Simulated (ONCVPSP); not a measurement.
# Pseudopotential generation for Ge: ONCV, PBEsol

Task: generate the file, and judge it by its errors in other configurations, its logarithmic derivatives, its ghosts and its cutoff.

The numbers are computed with ONCVPSP 4.0.1.1 (patched build) (PBEsol, scalar-relativistic, spin-unpolarised reference atom).

## 1. The atom and the settings

The settings as typed:

```
element                 : germanium (Ge, Z = 32)
type                    : optimised norm-conserving Vanderbilt (ONCV)
frozen core             : [Ne]
valence charge          : 22
reference configuration : 3s2 3p6 3d10 4s2 4p2
partial waves           : 3s+4s: rc 0.85 bohr, ncon 3, nbas 7, qcut 13.1 1/bohr, 2 projectors; 3p+4p: rc 1.20 bohr, ncon 5, nbas 8, qcut 14.2 1/bohr, 3 projectors, debl 0.7 Ha; 3d: rc 0.85 bohr, ncon 3, nbas 7, qcut 15.8 1/bohr, 3 projectors, debl 2.5 Ha
local potential         : polynomial inside 0.60 bohr (lpopt 4, dvloc0 3 Ha)
core correction         : Teter function, fcfact 4, rcfact 1.5
```

An earlier all-electron run gives the scale for the radii.

All-electron outer shells of the reference configuration (PBEsol, scalar-relativistic, ld1.x):

```tsv
shell	level (eV)	outermost node (bohr)	outermost maximum (bohr)
2s	-1370.64	0.06	0.18
2p	-1198.08	–	0.14
3s	-168.12	0.26	0.54
3p	-115.43	0.23	0.54
3d	-29.31	–	0.50
4s	-11.74	0.77	1.75
4p	-3.90	0.82	2.22
```

## 2. Generating the potential

Ge.dat

```
# ATOM AND REFERENCE CONFIGURATION
# atsym  z   nc   nv     iexc    psfile
  Ge 32.00    3    5  -116133      upf
#
#   n    l    f
    1    0    2.00
    2    0    2.00
    2    1    6.00
    3    0    2.00
    3    1    6.00
    3    2   10.00
    4    0    2.00
    4    1    2.00
#
# PSEUDOPOTENTIAL AND OPTIMIZATION
# lmax
    2
#
#   l,   rc,      ep,       ncon, nbas, qcut
    0    0.85    0.00    3    7   13.10
    1    1.20    0.00    5    8   14.20
    2    0.85    0.00    3    7   15.80
#
# LOCAL POTENTIAL
# lloc, lpopt,  rc(5),   dvloc0
    4    4    0.60    3.00
#
# VANDERBILT-KLEINMAN-BYLANDER PROJECTORs
# l, nproj, debl
    0    2    2.30
    1    3    0.70
    2    3    2.50
#
# MODEL CORE CHARGE
# icmod, fcfact, rcfact
    3    4.00    1.50
#
# LOG DERIVATIVE ANALYSIS
# epsh1, epsh2, depsh
   -8.00    5.00    0.04
#
# OUTPUT GRID
# rlmax, drl
    6.00    0.01
#
# TEST CONFIGURATIONS
# ncnf
    4
# nvcnf
#   n    l    f
    5
    3    0    2.00
    3    1    6.00
    3    2   10.00
    4    0    2.00
    4    1    1.00
#
    5
    3    0    2.00
    3    1    6.00
    3    2   10.00
    4    0    2.00
    4    1    0.00
#
    5
    3    0    2.00
    3    1    6.00
    3    2   10.00
    4    0    1.00
    4    1    0.00
#
    5
    3    0    2.00
    3    1    6.00
    3    2   10.00
    4    0    1.00
    4    1    3.00
#
```

Started as:

```bash
$ oncvpsp.x < Ge.dat > Ge.out
```

The output, Ge.out (without the consistency checks and plot data):

```text
ONCVPSP  (Optimized Norm-Conservinng Vanderbilt PSeudopotential)
scalar-relativistic version 4.0.1.1, modified

#   n    l    f        energy (Ha)
    1    0    2.00    -4.0247926E+02
    2    0    2.00    -5.0369946E+01
    2    1    6.00    -4.4028549E+01
    3    0    2.00    -6.1781554E+00
    3    1    6.00    -4.2418163E+00
    3    2   10.00    -1.0772108E+00
    4    0    2.00    -4.3157489E-01
    4    1    2.00    -1.4321623E-01

Reference configufation results
  iterations    26
  all-electron total energy (Ha)   -2.09729404D+03

Begin loop to  construct optimized pseudo wave functions
and semi-local pseudopoentials for all angular momenta

Calculating optimized projector #   1

 for l=   0

    Fraction of norm inside rc  0.842765
    Optimizing pswf for qcut=  13.09 a_B^-1,  ecut=  85.71 Ha
    Residual kinetic energy error=  2.27D-05 Ha

    Energy error per electron        Cutoff
         Ha          eV             Ha
         0.01000     0.27211       54.38
         0.00100     0.02721       67.72
         0.00010     0.00272       78.06
         0.00001     0.00027      179.00

Calculating optimized projector #   2

 for l=   0

    Fraction of norm inside rc  0.036538
    Optimizing pswf for qcut=  13.09 a_B^-1,  ecut=  85.71 Ha
    Residual kinetic energy error=  7.18D-06 Ha

    Energy error per electron        Cutoff
         Ha          eV             Ha
         0.01000     0.27211       41.20
         0.00100     0.02721       60.08
         0.00010     0.00272       73.25
         0.00001     0.00027       83.99

   Wellstate for l =  1  n =  5
     eigenvalue =   0.5568
     asymptotic potential =   1.0568
     half-point radius =  5.1283

Calculating optimized projector #   1

 for l=   1

    Fraction of norm inside rc  0.964506
    Optimizing pswf for qcut=  14.19 a_B^-1,  ecut= 100.75 Ha
    Residual kinetic energy error=  7.07D-09 Ha

    Energy error per electron        Cutoff
         Ha          eV             Ha
         0.01000     0.27211       47.21
         0.00100     0.02721       59.32
         0.00010     0.00272       69.71
         0.00001     0.00027       78.93

Calculating optimized projector #   2

 for l=   1

    Fraction of norm inside rc  0.036007
    Optimizing pswf for qcut=  14.19 a_B^-1,  ecut= 100.75 Ha
    Residual kinetic energy error=  7.29D-10 Ha

    Energy error per electron        Cutoff
         Ha          eV             Ha
         0.01000     0.27211       31.95
         0.00100     0.02721       46.10
         0.00010     0.00272       58.95
         0.00001     0.00027       70.13

Calculating optimized projector #   3

 for l=   1

    Fraction of norm inside rc  0.035174
    Optimizing pswf for qcut=  14.19 a_B^-1,  ecut= 100.75 Ha
    Residual kinetic energy error=  1.70D-08 Ha

    Energy error per electron        Cutoff
         Ha          eV             Ha
         0.01000     0.27211       31.90
         0.00100     0.02721       46.03
         0.00010     0.00272       58.75
         0.00001     0.00027       69.61

   Wellstate for l =  2  n =  4
     eigenvalue =   1.4228
     asymptotic potential =   1.9228
     half-point radius =  2.1129

   Wellstate for l =  2  n =  5
     eigenvalue =   3.9228
     asymptotic potential =   4.4228
     half-point radius =  2.2684

Calculating optimized projector #   1

 for l=   2

    Fraction of norm inside rc  0.696389
    Optimizing pswf for qcut=  15.80 a_B^-1,  ecut= 124.82 Ha
    Residual kinetic energy error=  1.02D-04 Ha

    Energy error per electron        Cutoff
         Ha          eV             Ha
         0.01000     0.27211       96.06
         0.00100     0.02721      110.80
         0.00010     0.00272      126.14
         0.00001     0.00027      376.01

Calculating optimized projector #   2

 for l=   2

    Fraction of norm inside rc  0.085260
    Optimizing pswf for qcut=  15.80 a_B^-1,  ecut= 124.82 Ha
    Residual kinetic energy error=  5.40D-05 Ha

    Energy error per electron        Cutoff
         Ha          eV             Ha
         0.01000     0.27211       88.57
         0.00100     0.02721      106.88
         0.00010     0.00272      121.06
         0.00001     0.00027      178.98

Calculating optimized projector #   3

 for l=   2

    Fraction of norm inside rc  0.049685
    Optimizing pswf for qcut=  15.80 a_B^-1,  ecut= 124.82 Ha
    Residual kinetic energy error=  1.19D-04 Ha

    Energy error per electron        Cutoff
         Ha          eV             Ha
         0.01000     0.27211       91.64
         0.00100     0.02721      110.85
         0.00010     0.00272      126.07
         0.00001     0.00027      212.32

Construct Vanderbilt / Kleinmman-Bylander projectors

B matrix Hermiticity error, ll=   0
   1   2    1.0700E-03

  Orthonormal projector coefficients  2.5075E+01  4.3994E+00

B matrix Hermiticity error, ll=   1
   1   2    4.6323E-04
   1   3   -5.1417E-04
   2   3    1.8396E-05

  Orthonormal projector coefficients  4.5800E+01  4.4122E+00  7.9351E-01

B matrix Hermiticity error, ll=   2
   1   2    4.9281E-04
   1   3   -8.0620E-04
   2   3    1.8224E-04

  Orthonormal projector coefficients -3.5029E+01 -1.5215E+01 -4.1704E+00

Model core correction analysis
  based on d2Exc/dn_idn_j

d2excae - all-electron derivatives

   -4.547468D-02   -4.277928D-02   -3.458453D-02   -2.709125D-03
   -1.245222D-03
   -4.277940D-02   -4.166248D-02   -3.416317D-02   -3.172959D-03
   -1.433606D-03
   -3.458480D-02   -3.416333D-02   -3.319715D-02   -6.060385D-03
   -2.761539D-03
   -2.709076D-03   -3.172854D-03   -6.059872D-03   -3.190151D-02
   -2.442853D-02
   -1.245233D-03   -1.433608D-03   -2.761451D-03   -2.442777D-02
   -2.641471D-02

d2excps - pseudofunction derivatives with no core correction

   -4.759142D-02   -4.445933D-02   -3.873009D-02   -3.026455D-03
   -1.387098D-03
   -4.445959D-02   -4.290229D-02   -3.825107D-02   -3.358854D-03
   -1.517468D-03
   -3.873037D-02   -3.825117D-02   -3.571811D-02   -6.280170D-03
   -2.898112D-03
   -3.026281D-03   -3.358751D-03   -6.279661D-03   -3.193352D-02
   -2.444023D-02
   -1.387119D-03   -1.517470D-03   -2.898027D-03   -2.443947D-02
   -2.641869D-02

rms 2nd derivative error    1.857646E-03

rmatch, rhocmatch    0.3060  125.8498

Teter function model core charge with specified parameters

d2excps - pseudofunction derivatives with core correction

   -4.155592D-02   -4.040636D-02   -3.611259D-02   -2.492521D-03
   -1.186841D-03
   -4.040639D-02   -3.960764D-02   -3.585386D-02   -3.006982D-03
   -1.357870D-03
   -3.611269D-02   -3.585393D-02   -3.374378D-02   -6.059009D-03
   -2.785241D-03
   -2.492454D-03   -3.006867D-03   -6.058497D-03   -3.188695D-02
   -2.442313D-02
   -1.186843D-03   -1.357867D-03   -2.785153D-03   -2.442237D-02
   -2.641108D-02

rms 2nd derivative error    1.291423E-03

Pseudoatom total energy -291.989470

Diagnostic tests using Vanderbilt-Kleinman-Bylander pseudopotentials
  1 or more projectors used as specified by nproj input data

   l    rcore       rmatch      e in        delta e   norm test  slope test

   0   0.8510183   0.8768570  -6.1781554   0.0000407   1.0003097   1.0003421
   0   0.8510183   0.8768570  -0.4315749   0.0000297   1.0001468   1.0001282

   1   1.2039869   1.2405425  -4.2418163   0.0000544   1.0002649   1.0002646
   1   1.2039869   1.2405425  -0.1432162   0.0000134   1.0000969   1.0000528
   1   1.2039869   1.2405425   0.5567838   0.0001701   1.0003124   1.0003124

   2   0.8510183   0.8768570  -1.0772108  -0.0000386   1.0002335   1.0002493
   2   0.8510183   0.8768570   1.4227892  -0.0000455   1.0004649   1.0004649
   2   0.8510183   0.8768570   3.9227892   0.0000552   1.0006227   1.0006227

 Testing for bound ghosts
   n   l    E NL Schr. Eq   E Basis Diag.   E Cutoff

   1   0       -6.178115       -6.178111    260.97
   2   0       -0.431545        0.064497    260.97

   2   1       -4.241762       -4.241758    274.01
   3   1       -0.143203        0.044478    274.01

   3   2       -1.077249       -1.067110    475.57

 Testing for highly-localized positive-energy ghosts
       l    <radius>/rc     E Basis Diag.   E Cutoff

       1        0.468014       91.237586    274.01  WARNING - GHOST(+)

Test configuration 0

   n   l     f        eae           eps        diff
   1   0  2.0000 -402.47925915
   2   0  2.0000  -50.36994596
   2   1  6.0000  -44.02854919
   3   0  2.0000   -6.17815540   -6.17811471    4.07D-05
   3   1  6.0000   -4.24181632   -4.24176197    5.44D-05
   3   2 10.0000   -1.07721084   -1.07724942   -3.86D-05
   4   0  2.0000   -0.43157489   -0.43154515    2.97D-05
   4   1  2.0000   -0.14321623   -0.14320283    1.34D-05

    Total energies and differences
      AE_ref= -2.09729404D+03  AE_tst= -2.09729404D+03  dif=  0.00D+00
      PS_ref= -2.91989470D+02  PS_tst= -2.91989470D+02  dif=  2.10D-12
      PSP excitation error= -2.10D-12

Test configuration 1

   n   l     f        eae           eps        diff
   1   0  2.0000 -402.81481964
   2   0  2.0000  -50.70273372
   2   1  6.0000  -44.36169648
   3   0  2.0000   -6.51055147   -6.51048750    6.40D-05
   3   1  6.0000   -4.57423367   -4.57412905    1.05D-04
   3   2 10.0000   -1.40889149   -1.40896469   -7.32D-05
   4   0  2.0000   -0.73106627   -0.73102402    4.22D-05
   4   1  1.0000   -0.41368296   -0.41365750    2.55D-05

    Total energies and differences
      AE_ref= -2.09729404D+03  AE_tst= -2.09702014D+03  dif=  2.74D-01
      PS_ref= -2.91989470D+02  PS_tst= -2.91715551D+02  dif=  2.74D-01
      PSP excitation error= -1.75D-05

Test configuration 2

psatom: WARNING lschvkbb convergence error n,l,iter=   3   2  43
ea(ii),et,emin,emax -1.629874E+00 -1.646048E+00 -1.646249E+00 -1.646048E+00
run_config: WARNING for fully non-local PS atom, stg. 1
 WARNING no output for configuration 3

Test configuration 3

psatom: WARNING lschvkbb convergence error n,l,iter=   3   2  18
ea(ii),et,emin,emax -1.377425E+00 -1.400394E+00 -1.400394E+00 -1.400194E+00
run_config: WARNING for fully non-local PS atom, stg. 1
 WARNING no output for configuration 4

Test configuration 4

psatom: WARNING lschvkbb convergence error n,l,iter=   3   2  27
ea(ii),et,emin,emax -1.108553E+00 -1.109893E+00 -1.109949E+00 -1.109836E+00
run_config: WARNING for fully non-local PS atom, stg. 1
 WARNING no output for configuration 5
```

It took 5.8 s on 1 thread of Neoverse-V1, shared host.

Partial waves on a coarse radial grid (AE all-electron, PS pseudo):

| r (bohr) | 3s AE | 3s PS |
| --- | --- | --- |
| 0.060 | 0.0126 | 0.1438 |
| 0.120 | -0.6986 | 0.2992 |
| 0.180 | -0.6503 | 0.4730 |
| 0.240 | -0.1624 | 0.6632 |
| 0.300 | 0.4087 | 0.8589 |
| 0.360 | 0.8810 | 1.0427 |
| 0.420 | 1.1979 | 1.1948 |
| 0.480 | 1.3653 | 1.2983 |
| 0.540 | 1.4157 | 1.3449 |
| 0.600 | 1.3841 | 1.3344 |
| 0.660 | 1.2999 | 1.2742 |
| 0.720 | 1.1868 | 1.1777 |
| 0.780 | 1.0611 | 1.0593 |
| 0.840 | 0.9338 | 0.9335 |
| 0.900 | 0.8117 | 0.8115 |
| 0.960 | 0.6986 | 0.6984 |
| 1.020 | 0.5966 | 0.5964 |
| 1.080 | 0.5061 | 0.5060 |
| 1.140 | 0.4271 | 0.4270 |
| 1.200 | 0.3588 | 0.3587 |
| 1.260 | 0.3003 | 0.3002 |
| 1.320 | 0.2505 | 0.2504 |
| 1.380 | 0.2084 | 0.2083 |
| 1.440 | 0.1729 | 0.1729 |
| 1.500 | 0.1433 | 0.1432 |
| 1.560 | 0.1184 | 0.1184 |

Densities times 4π (e/bohr³); a dash where the program caps the true core:

| r (bohr) | pseudo valence | true core | model core |
| --- | --- | --- | --- |
| 0.060 | 16.3 | – | 476.8 |
| 0.180 | 56.3 | – | 307.2 |
| 0.300 | 122.4 | 141.9 | 122.5 |
| 0.420 | 142 | 12.97 | 26.98 |
| 0.540 | 103.7 | 1.107 | 2.456 |
| 0.660 | 58.4 | 0.09121 | 0.01543 |
| 0.780 | 30.33 | 0.007612 | 0.009954 |
| 0.900 | 15.94 | 0.0006349 | 0.0001299 |
| 1.020 | 8.622 | 5.389e-05 | 0.0004576 |
| 1.140 | 4.929 | 4.679e-06 | 2.717e-06 |
| 1.260 | 3.031 | 4.2e-07 | 4.626e-05 |
| 1.380 | 2.018 | 0 | 0 |
| 1.500 | 1.443 | 0 | 0 |

## 3. The configuration tests of the same run

3 tests gave no usable energy difference (3s2 3p6 3d10 4s2 4p0; 3s2 3p6 3d10 4s1 4p0; 3s2 3p6 3d10 4s1 4p3).

The tests as a table, with energies relative to 3s2 3p6 3d10 4s2 4p2.

```tsv
valence configuration	charge	ΔE all-electron (eV)	error AE − PS (meV)
3s2 3p6 3d10 4s2 4p1	+1	7.453	-0.5
```

## 4. Logarithmic derivatives

Taken from the files of the generation run. The phase is arctan(r·R′/R) of the radial function R, unwrapped, with energies in Ha. A pole is an energy at which the radial function vanishes at the test radius. The pseudo phase is shifted by a multiple of π to meet the all-electron one at the reference energy. Levels narrower than the energy grid can be missing from the poles. The last column is the largest difference on the grid between −0.5 and +0.5 Ha.

| channel | radius (bohr) | reference (Ha) | poles AE | poles PS | window around the reference with phases within 0.05 rad (Ha) | largest difference near zero (rad) |
| --- | --- | --- | --- | --- | --- | --- |
| s | 0.86 | -0.43 | -2.98 | -2.98 | the whole range | 0.000 |
| p | 1.22 | -0.14 | -3.77 | -3.77 | the whole range | 0.000 |
| d | 0.86 | -1.08 | 1.74 | 1.74 | the whole range | 0.000 |

Phases (rad) along the scan:

| E (Ha) | p AE | p PS | s AE | s PS |
| --- | --- | --- | --- | --- |
| -7.96 | 1.242 | 1.242 | -0.655 | -0.655 |
| -7.24 | 1.199 | 1.199 | -0.974 | -0.974 |
| -6.52 | 1.127 | 1.127 | -1.178 | -1.178 |
| -5.80 | 0.976 | 0.976 | -1.312 | -1.312 |
| -5.08 | 0.388 | 0.388 | -1.405 | -1.405 |
| -4.36 | -1.213 | -1.212 | -1.475 | -1.475 |
| -3.64 | -1.609 | -1.609 | -1.530 | -1.530 |
| -2.92 | -1.751 | -1.751 | -1.575 | -1.575 |
| -2.20 | -1.847 | -1.847 | -1.613 | -1.613 |
| -1.48 | -1.939 | -1.939 | -1.648 | -1.648 |
| -0.76 | -2.051 | -2.051 | -1.681 | -1.681 |
| -0.04 | -2.212 | -2.212 | -1.712 | -1.712 |
| 0.68 | -2.475 | -2.475 | -1.744 | -1.744 |
| 1.40 | -2.919 | -2.919 | -1.776 | -1.776 |
| 2.12 | -3.493 | -3.493 | -1.811 | -1.811 |
| 2.84 | -3.934 | -3.934 | -1.849 | -1.849 |
| 3.56 | -4.192 | -4.192 | -1.893 | -1.893 |
| 4.28 | -4.345 | -4.345 | -1.944 | -1.944 |
| 5.00 | -4.443 | -4.443 | -2.006 | -2.006 |

## 5. Plane-wave cutoff and ghosts

Read off the output, the cutoffs (Ha) at which the residual kinetic energy of the hardest occupied pseudo-wave falls to 1 and 0.1 mHa per electron: 111 Ha and 126 Ha.

The program's own ghost test: no bound ghost flagged; GHOST(+) flagged for p at 2482.7 eV.

Cutoff (Ha) at which the first wave of each channel reaches a given error (Ha per electron):

```
  error      s     p      d
1.0e-02   54.4  47.2   96.1
3.2e-03   61.9  53.6  104.1
1.0e-03   67.7  59.3  110.8
3.2e-04   73.2  64.8  117.2
1.0e-04   78.1  69.7  126.1
3.2e-05   83.6  74.3  264.3
1.0e-05  179.0  78.9  376.0
```

## 6. What came out

| quantity | value |
| --- | --- |
| cutoffs for 1 and 0.1 mHa per electron, occupied waves | 111 Ha and 126 Ha |
| bound ghosts | none found |
| GHOST(+) flags | p at 2483 eV |
| largest test error (AE − PS) | -0.5 meV, for 3s2 3p6 3d10 4s2 4p1 (3 tests unsolved) |
| largest phase difference near zero energy, channels read | 0.000 rad |
| rms error of d²Exc/dn², without and with the model core | 1.86 and 1.29 mHa |

What this shows: By total energies transferability is very good where solved: the largest error is 0.5 meV on 7.5 eV, for 3s2 3p6 3d10 4s2 4p1. Of the tests 3 gave no usable energy difference, which is a warning in itself. By its cutoff, 111 Ha for the looser tolerance, it is very hard. At the looser tolerance the 3d wave is the slowest; 3s needs 68 Ha. No bound ghost shows below the valence levels. Near zero energy the phases of the channels with partial waves agree within 0.001 rad. The program also flags highly localised states, GHOST(+) (p).
